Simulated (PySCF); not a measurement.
# C₃H₁₁AlOSi: NMR shifts, electronic excitations and K edges in gas and solvents, part 2 of 2

PySCF 2.14.0. Atoms count from 0. Earlier steps stand in the parts before.

## 5. Excited states and response: wB97X-D/def2-SVPD

What the job is given:

```
{"job": {"kind": "uv", "xc": "wB97X-D", "basis": "def2-SVPD", "dynamic": true, "nstates": 6, "ntriplets": 0}, "charge": 0, "multiplicity": 1}
C      0.431704     1.450404    -1.410226
Si    -0.223032     0.119591    -0.262625
C     -1.396047     0.861772     0.998951
C     -1.087825    -1.221834    -1.247094
O      1.059634    -0.559071     0.549911
Al     2.355899    -1.248911     1.391910
H      1.151173     1.029367    -2.130230
H     -0.382802     1.921480    -1.983447
H      0.946584     2.240676    -0.841466
H     -1.774414     0.089619     1.687342
H     -2.263910     1.330264     0.507534
H     -0.890729     1.634706     1.599372
H     -1.466417    -2.013719    -0.581868
H     -0.397733    -1.687766    -1.968343
H     -1.942593    -0.815645    -1.811332
H      3.598923    -0.332787     1.751855
H      2.274945    -2.782923     1.785237
```

With the program's defaults for keys left out, this is: TDDFT wB97X-D/def2-SVPD, vertical, gas phase, core orbitals frozen in the response.

Standard output:

```text
coarse grid: 14416 points
cycle   1  E = -727.5860488480  dE =  1.758e-01  |g| = 8.443e-01  |ddm| = 6.298e+00
cycle   2  E = -727.4859291714  dE =  1.001e-01  |g| = 1.138e+00  |ddm| = 2.431e+00
cycle   3  E = -727.7324666074  dE = -2.465e-01  |g| = 9.029e-02  |ddm| = 1.204e+00
cycle   4  E = -727.7342804597  dE = -1.814e-03  |g| = 3.435e-02  |ddm| = 2.456e-01
cycle   5  E = -727.7346091168  dE = -3.287e-04  |g| = 3.187e-03  |ddm| = 9.264e-02
cycle   6  E = -727.7346144252  dE = -5.308e-06  |g| = 1.108e-03  |ddm| = 2.728e-02
final grid: 127744 points
cycle   7  E = -727.8408618368  dE = -9.515e-05  |g| = 2.996e-03  |ddm| = 1.483e-01
cycle   8  E = -727.8408642948  dE = -2.458e-06  |g| = 1.325e-03  |ddm| = 2.570e-02
cycle   9  E = -727.8408646884  dE = -3.936e-07  |g| = 5.279e-04  |ddm| = 4.195e-03
cycle  10  E = -727.8408647532  dE = -6.482e-08  |g| = 2.461e-04  |ddm| = 1.733e-03
cycle  11  E = -727.8408647644  dE = -1.114e-08  |g| = 5.337e-05  |ddm| = 4.808e-04
cycle  12  E = -727.8408647651  dE = -7.719e-10  |g| = 1.177e-05  |ddm| = 1.656e-04
converged SCF energy = -727.8408647651

Static polarisability (au): isotropic 91.970, principal 87.130 91.952 96.828

Singlet excitations
state   eV       nm        f      main configurations
  1   5.6406    219.8   0.00007   H->L 0.72, H-2->L 0.27
  2   7.0042    177.0   0.00006   H-2->L 0.52, H-4->L 0.24, H->L 0.18
  3   7.0462    176.0   0.09094   H-1->L 0.83, H-3->L 0.12
  4   7.1944    172.3   0.01572   H->L+1 0.52, H->L+2 0.29
  5   7.6759    161.5   0.05099   H-1->L+1 0.68, H-1->L+2 0.19
  6   7.8386    158.2   0.00203   H->L+1 0.32, H-2->L+2 0.30, H->L+2 0.19
```

It took 32 s on 1 thread of AMD EPYC 7B13, shared host; peak memory 0.96 GiB.

Frontier orbitals and where they lie:

| orbital | eV | atoms |
| --- | --- | --- |
| HOMO−3 | -11.74 | O4 52 %, C2 11 %, Si1 6 % |
| HOMO−2 | -10.42 | Al5 22 %, H15 16 %, H16 16 % |
| HOMO−1 | -9.99 | C2 29 %, O4 21 %, Si1 17 % |
| HOMO | -9.66 | O4 25 %, Al5 14 %, C3 12 % |
| LUMO | 0.73 | Al5 61 %, O4 15 %, H15 11 % |
| LUMO+1 | 1.50 | Al5 63 %, Si1 6 % |
| LUMO+2 | 2.08 | Al5 51 %, H15 11 %, H16 11 % |

With each of the 6 states as a Gaussian band of 0.4 eV half-width at 1/e, the curve within the window shown has maxima at 174 nm (ε 4,500) L/(mol cm). Beyond the last state computed it falls off for lack of states. The curve at chosen wavelengths:

(nm, ε (L/mol/cm)): (152, 593), (156, 1505), (159, 2207), (163, 2846), (167, 3444), (171, 4195), (174, 4482), (178, 4006), (182, 2777), (185, 1798), (189, 830), (193, 314), (197, 100), (200, 39), (204, 10), (208, 4), (212, 3), (215, 3), (219, 3), (223, 3), (226, 2), (230, 2), (234, 1), (238, 1), (241, 1), (245, 0)

Ground-state properties from the same run:

```csv
property,computed
dipole moment (D),0.57
polarisability (Å³),13.63
HOMO–LUMO gap (eV),10.39
−ε(HOMO) (eV),9.66
C6 with itself (au),3168
```

## 6. Ultraviolet spectrum: wB97X-D/def2-SVPD in dichloromethane

The job, as its differences from that of step 5:

```diff
@@ -1,2 +1,2 @@
-{"job": {"kind": "uv", "xc": "wB97X-D", "basis": "def2-SVPD", "dynamic": true, "nstates": 6, "ntriplets": 0}, "charge": 0, "multiplicity": 1}
+{"job": {"kind": "uv", "xc": "wB97X-D", "basis": "def2-SVPD", "solvent": "dichloromethane", "nstates": 6, "ntriplets": 0}, "charge": 0, "multiplicity": 1}
 C      0.431704     1.450404    -1.410226
```

Level: TDDFT wB97X-D/def2-SVPD, vertical, IEF-PCM dichloromethane (non-equilibrium linear response), core orbitals frozen in the response.

Standard output:

```text
coarse grid: 14416 points
cycle   1  E = -727.5942253041  dE =  1.684e-01  |g| = 8.387e-01  |ddm| = 6.305e+00
cycle   2  E = -727.5059877361  dE =  8.824e-02  |g| = 1.109e+00  |ddm| = 2.440e+00
cycle   3  E = -727.7382458095  dE = -2.323e-01  |g| = 8.753e-02  |ddm| = 1.234e+00
cycle   4  E = -727.7399999265  dE = -1.754e-03  |g| = 3.336e-02  |ddm| = 2.355e-01
cycle   5  E = -727.7403224128  dE = -3.225e-04  |g| = 3.107e-03  |ddm| = 8.926e-02
cycle   6  E = -727.7403289974  dE = -6.585e-06  |g| = 1.021e-03  |ddm| = 2.685e-02
final grid: 127744 points
cycle   7  E = -727.8465407538  dE = -9.513e-05  |g| = 2.873e-03  |ddm| = 1.484e-01
cycle   8  E = -727.8465430598  dE = -2.306e-06  |g| = 1.143e-03  |ddm| = 2.628e-02
cycle   9  E = -727.8465433510  dE = -2.913e-07  |g| = 4.654e-04  |ddm| = 3.972e-03
cycle  10  E = -727.8465434116  dE = -6.056e-08  |g| = 1.412e-04  |ddm| = 1.708e-03
cycle  11  E = -727.8465434156  dE = -3.995e-09  |g| = 6.046e-05  |ddm| = 4.289e-04
cycle  12  E = -727.8465434164  dE = -8.517e-10  |g| = 1.184e-05  |ddm| = 1.375e-04
converged SCF energy = -727.8465434164

Static polarisability (au): isotropic 117.263, principal 112.869 118.881 120.039

Singlet excitations
state   eV       nm        f      main configurations
  1   5.9365    208.9   0.00009   H->L 0.66, H-2->L 0.32
  2   7.2573    170.8   0.10322   H-1->L 0.78, H-3->L 0.12
  3   7.2642    170.7   0.01015   H-2->L 0.29, H->L+1 0.17, H-4->L 0.14
  4   7.3004    169.8   0.01774   H->L+1 0.26, H->L+2 0.22, H-2->L 0.18
  5   7.7247    160.5   0.08119   H-1->L+1 0.63, H-1->L+2 0.23
  6   7.8442    158.1   0.03926   H->L+1 0.36, H-2->L+2 0.30, H->L+2 0.17
```

Wall time 29 s (1 thread of AMD EPYC 7B13, shared host); peak memory 1.1 GiB.

Key values: HOMO -9.58 eV, LUMO 1.11 eV; lowest singlet 5.94 eV.

## 7. Ultraviolet spectrum: wB97X-D/def2-SVPD in dimethylsulfoxide

The job, as its differences from that of step 6:

```diff
@@ -1,2 +1,2 @@
-{"job": {"kind": "uv", "xc": "wB97X-D", "basis": "def2-SVPD", "solvent": "dichloromethane", "nstates": 6, "ntriplets": 0}, "charge": 0, "multiplicity": 1}
+{"job": {"kind": "uv", "xc": "wB97X-D", "basis": "def2-SVPD", "solvent": "dimethylsulfoxide", "nstates": 6, "ntriplets": 0}, "charge": 0, "multiplicity": 1}
 C      0.431704     1.450404    -1.410226
```

With the program's defaults for keys left out, this is: TDDFT wB97X-D/def2-SVPD, vertical, IEF-PCM dimethylsulfoxide (non-equilibrium linear response), core orbitals frozen in the response.

Standard output:

```text
coarse grid: 14416 points
cycle   1  E = -727.5955631281  dE =  1.672e-01  |g| = 8.379e-01  |ddm| = 6.306e+00
cycle   2  E = -727.5090998962  dE =  8.646e-02  |g| = 1.105e+00  |ddm| = 2.443e+00
cycle   3  E = -727.7392480934  dE = -2.301e-01  |g| = 8.715e-02  |ddm| = 1.240e+00
cycle   4  E = -727.7410007354  dE = -1.753e-03  |g| = 3.325e-02  |ddm| = 2.343e-01
cycle   5  E = -727.7413247186  dE = -3.240e-04  |g| = 3.176e-03  |ddm| = 8.936e-02
cycle   6  E = -727.7413319910  dE = -7.272e-06  |g| = 1.038e-03  |ddm| = 2.736e-02
final grid: 127744 points
cycle   7  E = -727.8475377615  dE = -9.516e-05  |g| = 2.861e-03  |ddm| = 1.486e-01
cycle   8  E = -727.8475400525  dE = -2.291e-06  |g| = 1.129e-03  |ddm| = 2.641e-02
cycle   9  E = -727.8475403388  dE = -2.863e-07  |g| = 4.596e-04  |ddm| = 3.956e-03
cycle  10  E = -727.8475403995  dE = -6.070e-08  |g| = 1.254e-04  |ddm| = 1.717e-03
cycle  11  E = -727.8475404029  dE = -3.395e-09  |g| = 5.960e-05  |ddm| = 4.339e-04
cycle  12  E = -727.8475404037  dE = -8.301e-10  |g| = 1.266e-05  |ddm| = 1.282e-04
converged SCF energy = -727.8475404037

Static polarisability (au): isotropic 122.751, principal 118.752 123.285 126.215

Singlet excitations
state   eV       nm        f      main configurations
  1   5.9924    206.9   0.00010   H->L 0.66, H-2->L 0.33
  2   7.2921    170.0   0.04127   H->L+1 0.26, H-1->L 0.23, H->L+2 0.21
  3   7.2978    169.9   0.08294   H-1->L 0.59, H-3->L 0.09, H->L+1 0.09
  4   7.3366    169.0   0.00842   H-2->L 0.36, H-4->L 0.20, H->L 0.18
  5   7.7331    160.3   0.08528   H-1->L+1 0.62, H-1->L+2 0.24
  6   7.8474    158.0   0.05267   H->L+1 0.36, H-2->L+2 0.29, H->L+2 0.17
```

Wall time 29 s (1 thread of AMD EPYC 7B13, shared host); peak memory 1.1 GiB.

In short: HOMO -9.58 eV, LUMO 1.16 eV; lowest singlet 5.99 eV.

## 8. K-edge absorption: BHandHLYP/def2-SVPD+aug-pcX-1+pcseg-1

The job, as its differences from that of step 7:

```diff
@@ -1,2 +1,2 @@
-{"job": {"kind": "uv", "xc": "wB97X-D", "basis": "def2-SVPD", "solvent": "dimethylsulfoxide", "nstates": 6, "ntriplets": 0}, "charge": 0, "multiplicity": 1}
+{"job": {"kind": "xas", "xc": "BHandHLYP", "basis": {"default": "aug-pcX-1", "H": "pcseg-1", "Si": "def2-SVPD", "Al": "def2-SVPD"}}, "charge": 0, "multiplicity": 1}
 C      0.431704     1.450404    -1.410226
```

With the program's defaults for keys left out, this is: core-valence-separated TDA BHandHLYP/aug-pcX-1 H:pcseg-1 Si:def2-SVPD Al:def2-SVPD, K edges, non-relativistic, gas phase.

Standard output:

```text
coarse grid: 14416 points
cycle   1  E = -727.6919006932  dE =  1.433e-01  |g| = 8.296e-01  |ddm| = 5.531e+00
cycle   2  E = -727.6024037149  dE =  8.950e-02  |g| = 1.101e+00  |ddm| = 2.010e+00
cycle   3  E = -727.8259325481  dE = -2.235e-01  |g| = 1.079e-01  |ddm| = 1.200e+00
cycle   4  E = -727.8280545218  dE = -2.122e-03  |g| = 4.057e-02  |ddm| = 1.516e-01
cycle   5  E = -727.8284561950  dE = -4.017e-04  |g| = 3.059e-03  |ddm| = 4.938e-02
cycle   6  E = -727.8284589494  dE = -2.754e-06  |g| = 1.077e-03  |ddm| = 1.292e-02
final grid: 127744 points
cycle   7  E = -727.9037211874  dE = -5.442e-05  |g| = 3.180e-03  |ddm| = 4.509e-02
cycle   8  E = -727.9037218306  dE = -6.432e-07  |g| = 2.488e-03  |ddm| = 7.456e-03
cycle   9  E = -727.9037233415  dE = -1.511e-06  |g| = 2.605e-04  |ddm| = 3.236e-03
cycle  10  E = -727.9037233480  dE = -6.534e-09  |g| = 2.078e-04  |ddm| = 4.835e-04
cycle  11  E = -727.9037233555  dE = -7.501e-09  |g| = 1.175e-05  |ddm| = 2.181e-04
cycle  12  E = -727.9037233556  dE = -5.207e-11  |g| = 5.315e-06  |ddm| = 3.999e-05
converged SCF energy = -727.9037233556

C K edge
   eV          f      from atoms
  284.755   0.00541   C2
  284.775   0.00497   C0
  284.776   0.00454   C3
  285.221   0.00500   C2
  285.247   0.00283   C0
  285.249   0.00449   C3
  285.674   0.01007   C3 C2
  285.675   0.04311   C2 C3
  285.680   0.03704   C0
  285.719   0.00820   C0 C3
  285.721   0.04601   C3 C0
  285.766   0.02781   C2
  286.116   0.00340   C3
  286.123   0.00342   C0
  286.160   0.00290   C2
  286.484   0.00133   C3

O K edge
   eV          f      from atoms
  530.628   0.01522   O4
  531.852   0.00222   O4
  533.370   0.00451   O4
  533.592   0.01437   O4
  533.885   0.00160   O4
  533.961   0.00275   O4
  534.063   0.00408   O4
  534.268   0.01269   O4
```

Run time: 18 s. Hardware: 1 thread of AMD EPYC 7B13, shared host; peak memory 0.98 GiB.

## 9. Comparing the runs: NMR shifts

Shifts (ppm), means over like atoms, with basis size and wall time:

```
                               run   C0   H15    H6   Si1     O4   Al5  functions  time
  PBE0/pcSseg-1 in dichloromethane  2.7  4.26  0.15  13.6  114.6  78.7        171  22 s
PBE0/pcSseg-1 in dimethylsulfoxide  2.7  4.20  0.15  13.6  114.2  75.8        171  18 s
```

The continuum's effect on the ground state:

```
          solvent      ε  polarisation energy (Eh)  μ (D)
  dichloromethane   8.93                   -0.0062   0.62
dimethylsulfoxide  46.83                   -0.0073   0.64
```

## 10. Run by run: electronic excitations

Excitations and ground-state properties, with basis size and wall time:

```csv
run,lowest singlet (eV),brightest (eV),f,gap (eV),α (Å³),μ (D),functions,time
wB97X-D/def2-SVPD,5.64,7.05,0.091,10.39,13.63,0.57,219,32 s
wB97X-D/def2-SVPD in dichloromethane,5.94,7.26,0.103,10.69,17.38,0.68,219,29 s
wB97X-D/def2-SVPD in dimethylsulfoxide,5.99,7.73,0.085,10.74,18.19,0.70,219,29 s
```

The continuum's effect on the ground state:

```csv
solvent,ε,polarisation energy (Eh),μ (D)
dichloromethane,8.93,-0.0062,0.68
dimethylsulfoxide,46.83,-0.0073,0.70
```

## 11. Results

What follows sums up all 2 parts.

| quantity | value |
| --- | --- |
| rotational constants (main isotopes) | 3.06, 1.25, 1.24 GHz |
| 13C shifts against TMS (PBE0/pcSseg-1, dichloromethane, means over atoms taken as alike) | 2.7 ppm |
| 1H shifts against TMS (PBE0/pcSseg-1, dichloromethane, means over atoms taken as alike) | 4.26, 0.15 ppm |
| 29Si shifts against TMS (PBE0/pcSseg-1, dichloromethane) | 13.6 ppm |
| 17O shifts against H2O (PBE0/pcSseg-1, dichloromethane) | 114.6 ppm |
| 27Al shifts against AlH4- (PBE0/pcSseg-1, dichloromethane) | 78.7 ppm |
| lowest singlet (wB97X-D/def2-SVPD) | 5.64 eV (220 nm), f = 0.000 |
| brightest single state of those computed | state 3, 7.05 eV, f = 0.091 |
| C K edge | first line 284.75 eV, strongest 285.72 eV (f = 0.046) |
| O K edge | first line 530.63 eV, strongest 530.63 eV (f = 0.015) |
| range of the shift of Al5 | 75.8 to 78.7 ppm |
| range of the lowest singlet | 5.64 to 5.99 eV |

Over 6 steps the energy fell by 0.212 eV; of the close pairs, Al5–H16 changed most, 1.529 to 1.586 Å. No frequency check was run at this level, so the end point may be a saddle. At PBE0/pcSseg-1: The widest tensor belongs to O4: span 127 ppm, with a paramagnetic part of -170 ppm. The lowest singlet, at 5.64 eV, is HOMO→LUMO 0.72, HOMO−2→LUMO 0.27 and is dark; of the 6 states computed, the strongest absorption comes from state 3 at 7.05 eV. At the C edge the strongest single line lifts a 1s electron of C3 and C0 into several orbitals, led by LUMO+4 (weight 0.23), 1.0 eV above the first line. At the O edge the strongest single line lifts a 1s electron of O4 into LUMO (weight 0.91), and it is the first line. Absolute edge energies from this method are off by several eV; spacings are better. In ppm, Al5 moves most: its shift spreads over 2.9 ppm, from 75.8 (PBE0/pcSseg-1 in dimethylsulfoxide) to 78.7 (PBE0/pcSseg-1 in dichloromethane). The continuum holds electrostatics alone: no hydrogen bonds to the solvent, and the gas-phase geometry is kept. The lowest singlet runs from 5.64 eV (wB97X-D/def2-SVPD) to 5.99 eV (wB97X-D/def2-SVPD in dimethylsulfoxide), while the orbital gap spans 10.39 to 10.74 eV. The lowest state need not be the same one in every run.
